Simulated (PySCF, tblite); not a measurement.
# C3H11B2N: geometry, infrared bands and NMR shifts

What infrared bands and NMR shifts should C3H11B2N (`CBCBNC`) show?

The runs use tblite 0.8.0 and PySCF 2.14.0, with density-fitted response routines of our own; the level of theory stands in each step. All values are computed, except where a source is named. Atoms count from 0, in the outputs and in this text.

## 1. Starting geometry

17 atoms, charge 0, multiplicity 1; geometry from: force field or distance geometry start.

Bonds of the start (Å): C0–B1 1.58, B1–C2 1.59, C2–B3 1.61, B3–N4 1.54, N4–C5 1.47, C0–H6 1.12, C0–H7 1.11, C0–H8 1.11, B1–H9 1.20, C2–H10 1.11, C2–H11 1.10, B3–H12 1.17, N4–H13 1.04, C5–H14 1.12, C5–H15 1.10, C5–H16 1.11.

## 2. Relaxing the molecule with GFN2-xTB

What the job is given:

```
{"job": {"kind": "relax", "xc": "GFN2-xTB", "basis": "xTB"}, "charge": 0, "multiplicity": 1}
C      1.978100     1.128200     0.326900
B      1.437000    -0.102900     1.165000
C      0.843700    -1.400700     0.467900
B     -0.522700    -1.033800    -0.294500
N     -1.737700    -0.557800     0.513900
C     -2.140900     0.770300     0.037600
H      1.398700     2.042000     0.606700
H      3.051900     1.296700     0.547800
H      1.844100     0.937000    -0.756500
H      1.520700    -0.079000     2.357400
H      0.626200    -2.177100     1.226700
H      1.567100    -1.797200    -0.262900
H     -0.600200    -1.177100    -1.448300
H     -2.515400    -1.219200     0.300100
H     -1.322700     1.516100     0.211600
H     -2.414800     0.754400    -1.026300
H     -3.020200     1.112300     0.622100
```

The run is started by

```sh
$ OMP_NUM_THREADS=1 python probes_run.py task.json out
```

One launch serves the whole session: the jobs run in the order shown.

Output:

```text
step      E/eV     max force
  0    -472.97803    1.537
  1    -473.08891    0.795
  2    -473.14485    0.450
  3    -473.16019    0.392
  4    -473.17005    0.223
  5    -473.17400    0.180
  6    -473.18044    0.212
  7    -473.18464    0.170
  8    -473.18801    0.155
  9    -473.19066    0.134
 10    -473.19400    0.203
 11    -473.19870    0.234
 12    -473.20696    0.258
 13    -473.22246    1.179
 14    -473.24817    1.203
 15    -473.34461    1.601
 16    -472.03213   17.709
 17    -473.42052    1.644
 18    -473.46428    1.448
 19    -473.56053    0.746
 20    -473.53855    2.612
 21    -473.63694    1.181
 22    -473.66343    1.020
 23    -473.75047    0.675
 24    -473.77371    0.599
 25    -473.81412    0.591
 26    -473.83472    0.655
 27    -473.85662    0.724
 28    -473.88036    0.484
 29    -473.90998    0.909
 30    -473.94782    0.520
 31    -473.99179    0.498
 32    -474.03603    0.488
 33    -474.05732    0.403
 34    -474.08015    0.373
 35    -474.09456    0.326
 36    -474.11245    0.299
 37    -474.12839    0.279
 38    -474.14044    0.310
 39    -474.15057    0.315
 40    -474.16135    0.356
 41    -474.17418    0.398
 42    -474.18337    0.327
 43    -474.18992    0.226
 44    -474.19574    0.220
 45    -474.20471    0.202
 46    -474.21493    0.236
 47    -474.22659    0.250
 48    -474.23989    0.341
 49    -474.25563    0.303
 50    -474.26384    0.464
 51    -474.27427    0.266
 52    -474.27803    0.171
 53    -474.28362    0.175
 54    -474.28722    0.186
 55    -474.29285    0.225
 56    -474.29740    0.197
 57    -474.30101    0.114
 58    -474.30349    0.113
 59    -474.30624    0.113
 60    -474.30731    0.078
 61    -474.30794    0.073
 62    -474.30877    0.074
 63    -474.31018    0.115
 64    -474.31179    0.121
 65    -474.31302    0.090
 66    -474.31382    0.066
 67    -474.31467    0.071
 68    -474.31623    0.124
 69    -474.31760    0.114
 70    -474.31848    0.062
 71    -474.31893    0.061
 72    -474.31932    0.050
 73    -474.31986    0.058
 74    -474.32032    0.047
 75    -474.32067    0.056
 76    -474.32103    0.059
 77    -474.32155    0.058
 78    -474.32220    0.067
 79    -474.32284    0.047
 80    -474.32335    0.047
 81    -474.32385    0.048
 82    -474.32449    0.069
 83    -474.32521    0.064
 84    -474.32579    0.049
 85    -474.32623    0.050
 86    -474.32674    0.056
 87    -474.32755    0.090
 88    -474.32882    0.109
 89    -474.33049    0.100
 90    -474.33242    0.098
 91    -474.33446    0.106
 92    -474.33661    0.104
 93    -474.33864    0.094
 94    -474.33968    0.100
 95    -474.34074    0.101
 96    -474.34187    0.079
 97    -474.34345    0.068
 98    -474.34447    0.076
 99    -474.34574    0.069
100    -474.34663    0.072
101    -474.34745    0.066
102    -474.34824    0.064
103    -474.34896    0.065
104    -474.34967    0.063
105    -474.35043    0.084
106    -474.35121    0.065
107    -474.35202    0.056
108    -474.35242    0.037
109    -474.35262    0.032
110    -474.35279    0.023
111    -474.35293    0.020
112    -474.35306    0.025
113    -474.35319    0.027
114    -474.35331    0.027
115    -474.35344    0.022
116    -474.35358    0.022
117    -474.35372    0.027
118    -474.35387    0.029
119    -474.35400    0.027
120    -474.35412    0.026
121    -474.35424    0.030
122    -474.35437    0.033
123    -474.35451    0.032
124    -474.35468    0.027
125    -474.35490    0.034
126    -474.35523    0.044
127    -474.35570    0.048
128    -474.35629    0.054
129    -474.35686    0.047
130    -474.35734    0.049
131    -474.35778    0.047
132    -474.35835    0.058
133    -474.35902    0.064
134    -474.35963    0.057
135    -474.35970    0.122
136    -474.36048    0.057
137    -474.36089    0.053
138    -474.36207    0.049
139    -474.36219    0.099
140    -474.36293    0.039
141    -474.36332    0.044
142    -474.36374    0.032
143    -474.36401    0.038
144    -474.36428    0.039
145    -474.36461    0.044
146    -474.36499    0.046
147    -474.36517    0.040
148    -474.36534    0.024
149    -474.36541    0.021
150    -474.36548    0.018
151    -474.36559    0.017
152    -474.36570    0.020
153    -474.36578    0.020
154    -474.36585    0.020
155    -474.36592    0.021
156    -474.36601    0.022
157    -474.36612    0.023
158    -474.36626    0.028
159    -474.36643    0.038
160    -474.36667    0.035
161    -474.36693    0.066
162    -474.36722    0.040
163    -474.36747    0.040
164    -474.36778    0.035
165    -474.36797    0.037
166    -474.36810    0.024
167    -474.36817    0.023
168    -474.36822    0.016
169    -474.36826    0.019
170    -474.36829    0.025
171    -474.36835    0.028
172    -474.36841    0.045
173    -474.36849    0.027
174    -474.36857    0.022
175    -474.36861    0.018
176    -474.36865    0.019
177    -474.36869    0.021
178    -474.36874    0.024
179    -474.36880    0.022
180    -474.36887    0.022
181    -474.36892    0.012
182    -474.36895    0.007
```

Relaxation path: (not every step is listed)

| step | energy from step 0 (eV) | largest force (eV/Å) |
| --- | --- | --- |
| 0 | 0.0000 | 1.5369 |
| 1 | -0.1109 | 0.7953 |
| 2 | -0.1668 | 0.4504 |
| 3 | -0.1822 | 0.3918 |
| 4 | -0.1920 | 0.2233 |
| 5 | -0.1960 | 0.1795 |
| 6 | -0.2024 | 0.2123 |
| 7 | -0.2066 | 0.1703 |
| 8 | -0.2100 | 0.1547 |
| 24 | -0.7957 | 0.5993 |
| 40 | -1.1833 | 0.3564 |
| 56 | -1.3194 | 0.1972 |
| 72 | -1.3413 | 0.0498 |
| 88 | -1.3508 | 0.1086 |
| 104 | -1.3716 | 0.0630 |
| 120 | -1.3761 | 0.0260 |
| 136 | -1.3825 | 0.0570 |
| 152 | -1.3877 | 0.0201 |
| 168 | -1.3902 | 0.0159 |
| 177 | -1.3907 | 0.0206 |
| 178 | -1.3907 | 0.0236 |
| 179 | -1.3908 | 0.0222 |
| 180 | -1.3908 | 0.0220 |
| 181 | -1.3909 | 0.0124 |
| 182 | -1.3909 | 0.0071 |

Distances of close pairs at the start and the end, largest changes first:

| bond | before (Å) | after (Å) | change (Å) |
| --- | --- | --- | --- |
| B3–N4 | 1.535 | 1.380 | -0.155 |
| N4–H13 | 1.043 | 1.011 | -0.032 |
| C0–H6 | 1.118 | 1.090 | -0.028 |
| C5–H14 | 1.121 | 1.094 | -0.026 |
| B1–C2 | 1.588 | 1.562 | -0.026 |
| N4–C5 | 1.467 | 1.444 | -0.023 |
| C0–H8 | 1.108 | 1.087 | -0.021 |
| B1–H9 | 1.196 | 1.177 | -0.019 |

The next job starts from the end point, and lists it.

## 3. Vibrational analysis with GFN2-xTB

What the job is given:

```
{"job": {"kind": "ir", "xc": "GFN2-xTB", "basis": "xTB"}, "charge": 0, "multiplicity": 1}
C      2.745429     0.707968     0.326550
B      1.564832     0.014773     1.107035
C      0.706149    -1.118232     0.458901
B     -0.511038    -0.397745    -0.287270
N     -1.716770    -0.247954     0.367420
C     -2.920836     0.382586    -0.121235
H      2.609105     1.788713     0.295513
H      3.689487     0.545206     0.847746
H      2.870604     0.358408    -0.695288
H      1.310458     0.394500     2.191503
H      0.312243    -1.810327     1.203506
H      1.272104    -1.689503    -0.275600
H     -0.405971     0.018553    -1.379181
H     -1.824108    -0.584246     1.314506
H     -3.194159     1.240174     0.500975
H     -2.755653     0.730131    -1.138495
H     -3.758873    -0.320976    -0.121404
```

Output:

```text
mode    cm-1     km/mol
  1      41.0      3.24
  2      60.5      3.02
  3      70.1      0.75
  4     140.9      0.87
  5     163.7      0.12
  6     222.6      1.48
  7     254.9      1.50
  8     341.8      1.15
  9     441.9      3.86
 10     617.0      8.29
 11     655.7     98.91
 12     786.7      1.09
 13     795.5      2.54
 14     815.8      8.82
 15     828.4     63.83
 16     872.4     68.79
 17     980.3     55.85
 18     991.8     18.99
 19    1010.8     21.00
 20    1070.0     40.05
 21    1098.2    107.42
 22    1111.2     14.83
 23    1117.1    143.52
 24    1127.1    101.67
 25    1198.6    264.03
 26    1302.2     31.51
 27    1384.4     28.79
 28    1412.6     15.30
 29    1471.6    135.24
 30    1482.6      5.41
 31    1490.0      1.67
 32    1492.4      0.11
 33    1498.7      2.83
 34    1507.9     97.83
 35    2578.2    176.20
 36    2605.2    158.88
 37    2934.1     48.58
 38    2957.3     71.57
 39    2981.3     67.73
 40    2993.2     33.43
 41    2997.0     43.45
 42    3010.1     34.46
 43    3036.7     44.22
 44    3039.1     26.36
 45    3423.0      6.78
```

Which atoms move in the most intense modes:

| cm⁻¹ | km/mol | atoms |
| --- | --- | --- |
| 656 | 98.9 | H13 40 %, B3 18 %, N4 14 % |
| 1098 | 107.4 | H11 50 %, H10 10 % |
| 1117 | 143.5 | H10 35 %, C2 13 %, C5 11 % |
| 1127 | 101.7 | H12 22 %, H15 22 %, B3 12 %, N4 12 % |
| 1199 | 264.0 | B1 51 %, H9 23 % |
| 1472 | 135.2 | N4 24 %, H16 20 %, H14 17 %, B3 17 % |
| 2578 | 176.2 | H9 92 % |
| 2605 | 158.9 | H12 92 % |

## 4. Shielding tensors: PBE0/pcSseg-1

The job, as its differences from that of step 3:

```diff
@@ -1,2 +1,2 @@
-{"job": {"kind": "ir", "xc": "GFN2-xTB", "basis": "xTB"}, "charge": 0, "multiplicity": 1}
+{"job": {"kind": "nmr", "xc": "PBE0", "basis": "pcSseg-1"}, "charge": 0, "multiplicity": 1}
 C      2.745429     0.707968     0.326550
```

Level: GIAO PBE0/pcSseg-1 NMR shielding, non-relativistic, gas phase.

Output:

```text
coarse grid: 13312 points
cycle   1  E = -225.0186519913  dE =  3.616e-01  |g| = 4.996e-01  |ddm| = 3.361e+00
cycle   2  E = -225.0128873887  dE =  5.765e-03  |g| = 5.313e-01  |ddm| = 8.906e-01
cycle   3  E = -225.0861976311  dE = -7.331e-02  |g| = 3.905e-02  |ddm| = 4.721e-01
cycle   4  E = -225.0864148394  dE = -2.172e-04  |g| = 2.514e-02  |ddm| = 4.112e-02
cycle   5  E = -225.0865443008  dE = -1.295e-04  |g| = 5.926e-03  |ddm| = 1.805e-02
cycle   6  E = -225.0865514755  dE = -7.175e-06  |g| = 1.607e-03  |ddm| = 5.113e-03
final grid: 126128 points
cycle   7  E = -225.1154975104  dE = -3.816e-05  |g| = 8.343e-03  |ddm| = 2.403e-02
cycle   8  E = -225.1154936978  dE =  3.813e-06  |g| = 9.341e-03  |ddm| = 1.445e-02
cycle   9  E = -225.1155156094  dE = -2.191e-05  |g| = 5.988e-04  |ddm| = 7.332e-03
cycle  10  E = -225.1155156794  dE = -6.996e-08  |g| = 2.368e-04  |ddm| = 4.970e-04
cycle  11  E = -225.1155156902  dE = -1.084e-08  |g| = 5.489e-05  |ddm| = 1.708e-04
cycle  12  E = -225.1155156909  dE = -7.184e-10  |g| = 1.496e-05  |ddm| = 4.881e-05
converged SCF energy = -225.1155156909

GIAO shielding tensors (ppm)
atom      isotropic    diamagn.    paramagn.     s11        s22        s33       span
  0 C      169.908     252.073     -82.165    147.436    178.902    183.385     35.948
  1 B       15.139     191.900    -176.761    -62.793    -15.371    123.581    186.374
  2 C      144.824     256.540    -111.716     90.393    159.498    184.580     94.187
  3 B       62.795     198.317    -135.523     29.010     50.506    108.868     79.858
  4 N      132.450     323.850    -191.401     25.842    171.211    200.295    174.453
  5 C      148.190     241.866     -93.676    127.847    130.736    185.987     58.140
  6 H       30.785      30.579       0.206     27.672     28.600     36.084      8.412
  7 H       30.818      27.953       2.865     27.069     28.763     36.623      9.555
  8 H       30.485      32.278      -1.794     27.394     30.056     34.005      6.611
  9 H       24.161      31.395      -7.234     18.037     26.490     27.956      9.919
 10 H       29.782      33.532      -3.750     26.979     29.075     33.291      6.313
 11 H       29.624      33.117      -3.493     26.709     29.262     32.902      6.193
 12 H       26.894      33.733      -6.839     25.230     26.139     29.312      4.082
 13 H       27.437      34.753      -7.316     21.197     29.197     31.918     10.721
 14 H       28.629      27.779       0.850     24.042     26.890     34.955     10.913
 15 H       28.562      28.776      -0.213     25.300     27.679     32.708      7.408
 16 H       28.580      26.352       2.228     24.135     26.678     34.927     10.792
```

Wall time 28 s (1 thread of Arm Neoverse N1, shared host); peak memory 0.72 GiB.

The references, computed at this level on geometries of the same kind, shield at (ppm): 1H TMS 31.72, 13C TMS 186.9, 15N NH3 267.7, 11B BF3·OEt2 100.1. Their shielding less the atom's gives the shift. The references are single molecules in the gas phase, so shifts against H2O, NH3, PH3, H3PO4 or CFCl3 are not on the usual liquid scales and can be off by tens of ppm. Atoms listed in one row are averaged.

| atoms | environment | σ (ppm) | δ (ppm) | δ scaled to CDCl3 |
| --- | --- | --- | --- | --- |
| C2 | sp3 CH2 bonded to 2 B | 144.8 | 42.1 | 39.2 |
| C5 | methyl carbon bonded to N | 148.2 | 38.7 | 35.9 |
| C0 | methyl carbon bonded to B | 169.9 | 17.0 | 14.7 |
| H9 | hydrogen on a boron bonded to 2 C | 24.16 | 7.56 | – |
| H12 | hydrogen on a boron bonded to C, N | 26.89 | 4.82 | – |
| H13 | hydrogen on a nitrogen bonded to C, B | 27.44 | 4.28 | – |
| H14, H15, H16 | hydrogen on a methyl carbon bonded to N | 28.59 | 3.13 | 3.05 |
| H10, H11 | hydrogen on an sp3 CH2 bonded to 2 B | 29.70 | 2.01 | 2.00 |
| H6, H7, H8 | hydrogen on a methyl carbon bonded to B | 30.70 | 1.02 | 1.07 |
| B1 | boron bonded to 2 C, H | 15.1 | 84.9 | – |
| B3 | boron bonded to C, N, H | 62.8 | 37.3 | – |
| N4 | nitrogen bonded to C, B, H | 132.4 | 135.3 | – |

The scaled column applies a straight-line fit of computed shieldings to shifts measured in CDCl3 (root-mean-square error 0.16 ppm for H, 1.9 ppm for C).

Charges from the same density, by scheme (e):

| atoms | Mulliken | IAO | Hirshfeld | ESP fit |
| --- | --- | --- | --- | --- |
| C0 | -0.51 | -0.58 | -0.20 | -0.65 |
| B1 | 0.27 | 0.21 | 0.17 | 0.65 |
| C2 | -0.61 | -0.54 | -0.22 | -0.76 |
| B3 | 0.28 | 0.12 | 0.13 | 0.32 |
| N4 | -0.51 | -0.35 | -0.16 | -0.38 |
| C5 | -0.09 | -0.30 | -0.06 | -0.23 |

Mayer bond orders: C0–B1 1.05, B1–C2 1.04, C2–B3 0.95, B3–N4 1.36, N4–C5 0.96.

## 5. Outcome

| quantity | value |
| --- | --- |
| strongest single infrared mode (GFN2-xTB) | 1199 cm⁻¹, 264 km/mol |
| zero-point energy (GFN2-xTB) | 89.2 kcal/mol |
| 13C shifts against TMS (PBE0/pcSseg-1) | 42.1, 38.7, 17.0 ppm |
| 1H shifts against TMS (PBE0/pcSseg-1, means over atoms taken as alike) | 7.56, 4.82, 4.28, 3.13, 2.01, 1.02 ppm |
| 11B shifts against BF3·OEt2 (PBE0/pcSseg-1) | 84.9, 37.3 ppm |
| 15N shifts against NH3 (PBE0/pcSseg-1) | 135.3 ppm |

In words: Over 182 steps the energy fell by 1.391 eV; of the close pairs, B3–N4 changed most, 1.535 to 1.380 Å. No mode is imaginary among the 45: a minimum at this level. The strongest single mode, at 1199 cm⁻¹, moves mainly B1. Unscaled tight-binding wavenumbers are off by several per cent, some by more. Its intensities can rank the bands wrongly. At PBE0/pcSseg-1: The largest span, 186 ppm, is at B1, where the paramagnetic term is -177 ppm.
